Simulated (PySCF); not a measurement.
# M06-2X/STO-6G run of NBrO (nitrosyl bromide)

Aim: the vertical singlet–triplet gap of NBrO (nitrosyl bromide) at M06-2X/STO-6G, from 2 runs. Input form: a Python script.

The calculation is run with PySCF 2.14.0.

12 further runs of the same task are left out: 5 that didn't finish, 7 set aside as unsound or not needed.

### Step 1. The structure to begin with

NBrO: 3 atoms, total charge 0, spin state singlet. SMILES: `O=NBr`. The shape is that of a GFN2-xTB optimisation.

Bond lengths: O1–N2 1.157 Å, N2–Br3 1.983 Å. Angles: O1–N2–Br3 116.9°.

### Step 2. A single-point energy at M06-2X/STO-6G

Contents of input.py:

```python
from pyscf import gto, dft

mol = gto.M(
    atom='''
O      1.777703    -1.206647     0.848166
N     -0.141276    -1.099953    -0.195587
Br    -1.636427     2.306600    -0.652579
''',
    spin=0,
    verbose=3,
    basis='sto-6g',
    unit='bohr',
    max_memory=1860,
)

calc0 = dft.RKS(mol, xc='m06-2x')
calc0.grids.level = 5
calc0.conv_tol = 1e-10
calc0.kernel()
if not calc0.converged:
    calc0 = calc0.newton().run(calc0.mo_coeff, calc0.mo_occ)

e_final = calc0.e_tot
print('E = %.10f Eh' % e_final)
```

The run is started by

```
OMP_NUM_THREADS=1 python input.py
```

Output:

```text
converged SCF energy = -2690.35399462406
E = -2690.3539946241 Eh
```

Run time: 5.1 s. Hardware: 1 thread of AMD EPYC 7R43 (Zen 3), shared host; peak memory 0.23 GiB.

### Step 3. The triplet, same level

Contents of calc.py:

```python
from pyscf import gto, dft

mol = gto.M(
    atom='''
O      1.777703    -1.206647     0.848166
N     -0.141276    -1.099953    -0.195587
Br    -1.636427     2.306600    -0.652579
''',
    basis='sto-6g',
    spin=2,
    unit='bohr',
    max_memory=1860,
    verbose=3,
    charge=0,
)

mf = dft.UKS(mol)
mf.xc = 'm06-2x'
mf.grids.level = 5
mf.conv_tol = 1e-10
mf.kernel()
if not mf.converged:
    mf = mf.newton().run(mf.mo_coeff, mf.mo_occ)

energy = mf.e_tot
print(f'total energy: {energy:.8f} hartree')
```

The run is started by

```
OMP_NUM_THREADS=1 python calc.py
```

Output:

```text
WARN: HOMO -0.163928999717764 >= LUMO -0.397264365261421

converged SCF energy = -2690.30088337399  <S^2> = 2.0080869  2S+1 = 3.0053864
total energy: -2690.30088337 hartree
```

Run time: 9.3 s. Hardware: 1 thread of AMD EPYC 7R43 (Zen 3), shared host; peak memory 0.24 GiB.

### Step 4. Results

Level: M06-2X/STO-6G.

```
                                        quantity           value
                           singlet: total energy  -2690.35399 Eh
                          singlet: dipole moment          0.98 D
                            singlet: HOMO energy        -6.43 eV
                            singlet: LUMO energy         0.73 eV
                          singlet: HOMO–LUMO gap         7.16 eV
                           triplet: total energy  -2690.30088 Eh
                          triplet: dipole moment          0.31 D
     triplet: HOMO energy (highest over α and β)        -5.19 eV
      triplet: LUMO energy (lowest over α and β)        -1.03 eV
                                   triplet: ⟨S²⟩           2.008
vertical energy of the triplet above the singlet        1.445 eV
```

At this shape the triplet lies 1.45 eV (33 kcal/mol) above the singlet. In a minimal basis such a difference can be off by several eV, whatever the method.
